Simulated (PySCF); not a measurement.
**Si2H3ClF (SMILES F[SiH][SiH2]Cl) at UBP86/ma-def2-TZVP**

Aim: the vertical doublet–quartet gap of Si2H3ClF at UBP86/ma-def2-TZVP, from 2 runs. Input form: a Python script.

The results are computed with PySCF 2.14.0.

### 1 Starting point

Si2H3ClF: 7 atoms, total charge 0, spin state doublet. As SMILES, `F[SiH][SiH2]Cl`. The shape is that of a PBE0-D4/def2-TZVP optimisation. This is one conformer, not always the lowest.

Bond lengths: F1–Si2 1.610 Å, Si2–Si3 2.344 Å, Si3–Cl4 2.062 Å, Si2–H5 1.492 Å, Si3–H6 1.486 Å, Si3–H7 1.483 Å. Angles: F1–Si2–Si3 111.0°, Si2–Si3–Cl4 104.1°, F1–Si2–H5 107.4°, Si3–Si2–H5 112.6°, Si2–Si3–H6 114.8°, Si2–Si3–H7 111.5°, Cl4–Si3–H6 108.3°, Cl4–Si3–H7 108.7°, H6–Si3–H7 109.2°.

### 2 The energy at UBP86/ma-def2-TZVP

job.py reads:

```python
# F[SiH][SiH2]Cl
from pyscf import gto, dft

molecule = gto.M(
    atom='''
F   -0.711100  -1.904300   1.447600
Si  -0.864900  -1.133800   0.042900
Si   0.757100   0.544300  -0.177200
Cl   0.253100   1.504900  -1.930300
H   -2.255700  -0.597500  -0.021700
H    0.767100   1.548800   0.918100
H    2.115800  -0.030600  -0.325200
''',
    charge=0,
    verbose=3,
    max_memory=1860,
    basis='ma-def2-tzvp',
    spin=1,
)

mf = dft.UKS(molecule, xc='bp86')
mf.grids.level = 4
mf.conv_tol = 1e-10
mf.kernel()
if not mf.converged:
    mf = mf.newton().run(mf.mo_coeff, mf.mo_occ)

e_final = mf.e_tot
print(f'total energy: {e_final:.8f} hartree')
```

The run is started by

```bash
$ OMP_NUM_THREADS=1 python job.py
```

Output:

```text
converged SCF energy = -1141.06372664249  <S^2> = 0.75284596  2S+1 = 2.0028439
total energy: -1141.06372664 hartree
```

Wall time 74 s (1 thread of Arm Neoverse V1, shared host); peak memory 1.5 GiB.

### 3 The quartet

calc.py reads:

```python
from pyscf import gto, dft

system = gto.M(
    atom='''
F     -1.343784    -3.598605     2.735568
Si    -1.634424    -2.142571     0.081069
Si     1.430712     1.028578    -0.334859
Cl     0.478290     2.843849    -3.647738
H     -4.262655    -1.129111    -0.041007
H      1.449609     2.926808     1.734958
H      3.998283    -0.057826    -0.614539
''',
    unit='bohr',
    verbose=3,
    max_memory=1860,
    basis='ma-def2-tzvp',
    charge=0,
    spin=3,
)

myscf = dft.UKS(system, xc='bp86')
myscf.grids.level = 4
myscf.conv_tol = 1e-10
myscf.kernel()
if not myscf.converged:
    myscf = myscf.newton().run(myscf.mo_coeff, myscf.mo_occ)

e_tot = myscf.e_tot
print('Final energy', e_tot)
```

The run is started by

```bash
$ OMP_NUM_THREADS=1 python calc.py
```

Output:

```text
WARN: HOMO -0.0963205083058963 >= LUMO -0.300968428088238

WARN: HOMO -0.117452094962545 >= LUMO -0.229729981115722

WARN: HOMO -0.108729015174655 >= LUMO -0.260732294894642

WARN: HOMO -0.10031373568264 >= LUMO -0.264576852710694

WARN: HOMO -0.109820813823447 >= LUMO -0.275644696820427

WARN: HOMO -0.106854276326774 >= LUMO -0.272023773551945

WARN: HOMO -0.107680190546724 >= LUMO -0.272013106306941

WARN: HOMO -0.107438912258143 >= LUMO -0.271478847930346

WARN: HOMO -0.107578405336091 >= LUMO -0.27138688870756

WARN: HOMO -0.107649133058651 >= LUMO -0.27139253340669

WARN: HOMO -0.107605423575374 >= LUMO -0.271314882692155

WARN: HOMO -0.107629587642771 >= LUMO -0.271331404380727

WARN: HOMO -0.107628082449776 >= LUMO -0.271326417452428

WARN: HOMO -0.107628832437001 >= LUMO -0.271328340702166

WARN: HOMO -0.10762842919452 >= LUMO -0.271327924266854

WARN: HOMO -0.107628740517109 >= LUMO -0.271328110915174

WARN: HOMO -0.107628503494252 >= LUMO -0.271327949280601

converged SCF energy = -1140.88717965969  <S^2> = 3.7529225  2S+1 = 4.001461
Final energy -1140.8871796596875
```

It took 88 s on 1 thread of Arm Neoverse V1, shared host; peak memory 1.5 GiB.

### 4 Outcome

Level: UBP86/ma-def2-TZVP.

```
                                        quantity           value
                           doublet: total energy  -1141.06373 Eh
                          doublet: dipole moment          0.28 D
     doublet: HOMO energy (highest over α and β)        -5.45 eV
      doublet: LUMO energy (lowest over α and β)        -3.92 eV
                                   doublet: ⟨S²⟩           0.753
                           quartet: total energy  -1140.88718 Eh
                          quartet: dipole moment          1.02 D
     quartet: HOMO energy (highest over α and β)        -2.93 eV
                                   quartet: ⟨S²⟩           3.753
vertical energy of the quartet above the doublet        4.804 eV
```

What this shows: At this shape the quartet lies 4.80 eV (464 kJ/mol) above the doublet. Mulliken charges (doublet) run from -0.18 on F1 to +0.20 on Si3; they depend strongly on the basis. Mulliken charges (quartet) run from -0.07 on Si2 to +0.07 on H5.
